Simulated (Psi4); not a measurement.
# M06-2X/def2-SVPD (core potential) run of InNH3Cl (SMILES [NH2][InH][Cl])

What is the vertical ionisation energy of InNH3Cl at M06-2X/def2-SVPD (core potential)? 

The calculation is run with Psi4 1.11.

5 further runs of the same task are left out: 4 that didn't finish, 1 set aside as unsound or not needed.

## (1) Starting point

InNH3Cl has 6 atoms, charge 0, and is taken as a singlet. As SMILES, `[NH2][InH][Cl]`. The shape is that of a PBE0-D4/def2-TZVP optimisation.

Bond lengths: N1–In2 1.995 Å, In2–Cl3 2.339 Å, N1–H4 1.007 Å, N1–H5 1.008 Å, In2–H6 1.693 Å. Angles: N1–In2–Cl3 109.2°, N1–In2–H6 131.5°, Cl3–In2–H6 119.1°, In2–N1–H4 121.6°, In2–N1–H5 118.5°, H4–N1–H5 111.0°.

## (2) Energy and gradient at M06-2X/def2-SVPD (core potential)

calc.inp reads:

```
memory 2.2 GB

molecule {
  0 1
  N     -1.020800     0.188100    -0.504100
  In     0.792100     0.148600     0.327900
  Cl     0.990800    -1.771000     1.649200
  H     -1.219400     0.761400    -1.308200
  H     -1.558200    -0.664500    -0.526800
  H      2.057500     1.273400     0.315800
  symmetry c1
}

set basis def2-SVPD
set reference rks
set puream true
set e_convergence 1e-09
set d_convergence 1e-08
set scf_type pk
set dft_radial_points 99
set dft_spherical_points 590

e, wfn = gradient('m06-2x', return_wfn=True)
oeprop(wfn, 'MAYER_INDICES', 'WIBERG_LOWDIN_INDICES', 'QUADRUPOLE')
```

On the command line:

```bash
$ psi4 -n 1 calc.inp calc.out
```

calc.out:

```text
[...]
    !!!  WARNING: ECP capability is in beta. Please check occupations closely.  !!!
[...]
  Running in c1 symmetry.
[...]
  Nuclear repulsion =  168.696243349093265
[...]
  Multiplicity = 1
[...]
  Nalpha       = 24
  Nbeta        = 24
[...]
    Number of basis functions: 103
[...]
   @RKS iter   1:  -706.34645336405276   -9.20014e-01   7.81044e-03 DIIS/ADIIS
[...]
   @RKS iter  12:  -706.65230454302832   -1.13687e-12   3.52731e-09 DIIS
[...]
    Orbital Energies [Eh]
    ---------------------
    Doubly Occupied:
       1A   -102.613117     2A    -14.750251     3A     -9.780119
       4A     -7.505151     5A     -7.502062     6A     -7.501594
       7A     -4.909663     8A     -3.291902     9A     -3.285474
      10A     -3.281046    11A     -0.951127    12A     -0.927990
      13A     -0.908635    14A     -0.908421    15A     -0.904395
      16A     -0.879740    17A     -0.851982    18A     -0.550975
      19A     -0.507656    20A     -0.417642    21A     -0.388929
      22A     -0.373176    23A     -0.360498    24A     -0.328055
[...]
  @RKS Final Energy:  -706.65230454302832
   => Energetics <=
    Nuclear Repulsion Energy =            168.6962433490932654
    One-Electron Energy =               -1382.7109121411635897
    Two-Electron Energy =                 532.7384446491188328
    DFT Exchange-Correlation Energy =     -25.3760804000767770
    Empirical Dispersion Energy =           0.0000000000000000
    VV10 Nonlocal Energy =                  0.0000000000000000
    Total Energy =                       -706.6523045430283219
[...]
  -Total Gradient:
     Atom            X                  Y                   Z
    ------   -----------------  -----------------  -----------------
       1        0.004581045260     0.000238522664     0.004683373823
       2       -0.006469665325    -0.008765957929     0.000980259457
       3       -0.001388778588     0.012009035898    -0.008189092674
       4        0.003107710672    -0.002740179827     0.002521010967
       5        0.004203550822     0.002641705868    -0.000180445217
       6       -0.004058129450    -0.003561251903     0.000328674077
[...]
 Multipole Moments:
 ------------------------------------------------------------------------------------
     Multipole            Electronic (a.u.)      Nuclear  (a.u.)        Total (a.u.)
 ------------------------------------------------------------------------------------
 L = 1.  Multiply by 2.5417464519 to convert [e a0] to [Debye]
 Dipole X            :         11.6309239          -11.7325688           -0.1016449
 Dipole Y            :         24.5656346          -23.7233162            0.8423184
 Dipole Z            :        -10.2421717            9.3032015           -0.9389702
 Magnitude           :                                                    1.2655027
 L = 2.  Multiply by 1.3450342976 to convert [e a0^2] to [Debye ang]
 Quadrupole XX       :       -148.6774036          115.8592349          -32.8181687
 Quadrupole XY       :         41.3942426          -40.6592115            0.7350310
[...]
```

Wall time 68 s (1 thread of AMD EPYC 7R43 (Zen 3), shared host); peak memory 1.1 GiB.

## (3) The doublet cation, same level

job.dat reads:

```
memory 2200 mb

molecule molecule1 {
  1 2
  N     -1.020800     0.188100    -0.504100
  In     0.792100     0.148600     0.327900
  Cl     0.990800    -1.771000     1.649200
  H     -1.219400     0.761400    -1.308200
  H     -1.558200    -0.664500    -0.526800
  H      2.057500     1.273400     0.315800
  symmetry c1
  no_reorient
  no_com
}

set {
  reference uks
  puream true
  e_convergence 1e-09
  d_convergence 1e-08
  scf_type pk
  dft_radial_points 99
  dft_spherical_points 590
  maxiter 100
}

e = gradient('m06-2x/def2-SVPD')
```

On the command line:

```bash
$ psi4 -n 1 job.dat job.out
```

job.out, shortened:

```text
[...]
    !!!  WARNING: ECP capability is in beta. Please check occupations closely.  !!!
[...]
  Running in c1 symmetry.
[...]
  Nuclear repulsion =  168.696243349093237
[...]
  Multiplicity = 2
[...]
  Nalpha       = 24
  Nbeta        = 23
[...]
    Number of basis functions: 103
[...]
   @UKS iter   1:  -705.96250045022350   -5.02189e-01   7.44529e-03 DIIS/ADIIS
[...]
   @UKS iter  29:  -706.28863766239863   -6.93490e-12   4.96365e-09 DIIS
[...]
   @S^2 Observed:                7.558324202E-01
[...]
  @UKS Final Energy:  -706.28863766239863
   => Energetics <=
    Nuclear Repulsion Energy =            168.6962433490932369
    One-Electron Energy =               -1371.8246675055706874
    Two-Electron Energy =                 522.0570110839793188
    DFT Exchange-Correlation Energy =     -25.2172245899005247
    Empirical Dispersion Energy =           0.0000000000000000
    VV10 Nonlocal Energy =                  0.0000000000000000
    Total Energy =                       -706.2886376623986280
[...]
 Multipole Moments:
 ------------------------------------------------------------------------------------
     Multipole            Electronic (a.u.)      Nuclear  (a.u.)        Total (a.u.)
 ------------------------------------------------------------------------------------
 L = 1.  Multiply by 2.5417464519 to convert [e a0] to [Debye]
 Dipole X            :        -49.1726681           48.3996655           -0.7730026
 Dipole Y            :         46.7224163          -45.9192110            0.8032053
 Dipole Z            :        -57.5535575           56.4544342           -1.0991233
 Magnitude           :                                                    1.5654852
[...]
  -Total Gradient:
     Atom            X                  Y                   Z
    ------   -----------------  -----------------  -----------------
       1        0.036240049920     0.005528034194     0.026536115979
       2       -0.076536167823    -0.000976502979    -0.046492790660
       3        0.006923314977     0.000029520921     0.005178677903
       4        0.012492602348    -0.013174066837     0.011591556887
       5        0.018535627181     0.012066219520    -0.002533234120
       6        0.002343340099    -0.003702775111     0.005736638678
[...]
```

Wall time 3.4 min (1 thread of AMD EPYC 7R43 (Zen 3), shared host); peak memory 1.1 GiB.

## (4) Summary of results

At M06-2X/def2-SVPD (core potential):

| quantity | value |
| --- | --- |
| singlet InNH3Cl: total energy | -706.65230 Eh |
| singlet InNH3Cl: dipole moment | 3.22 D |
| singlet InNH3Cl: HOMO energy | -8.93 eV |
| singlet InNH3Cl: LUMO energy | -0.80 eV |
| singlet InNH3Cl: HOMO–LUMO gap | 8.12 eV |
| singlet InNH3Cl: largest force on an atom | 0.751 eV/Å |
| doublet cation: total energy | -706.28864 Eh |
| doublet cation: HOMO energy (highest over α and β) | -14.58 eV |
| doublet cation: LUMO energy (lowest over α and β) | -10.77 eV |
| doublet cation: ⟨S²⟩ | 0.756 |
| doublet cation: largest force on an atom | 4.605 eV/Å |
| vertical ionisation energy (to the doublet cation) | 9.896 eV |

**Reading.** Removing an electron at fixed nuclei costs 9.90 eV (228 kcal/mol). The largest force (singlet InNH3Cl) is 0.75 eV/Å: the shape isn't a stationary point for this species at this level. The negative HOMO energy of the first species, 8.93 eV, lies 0.97 eV below that difference.
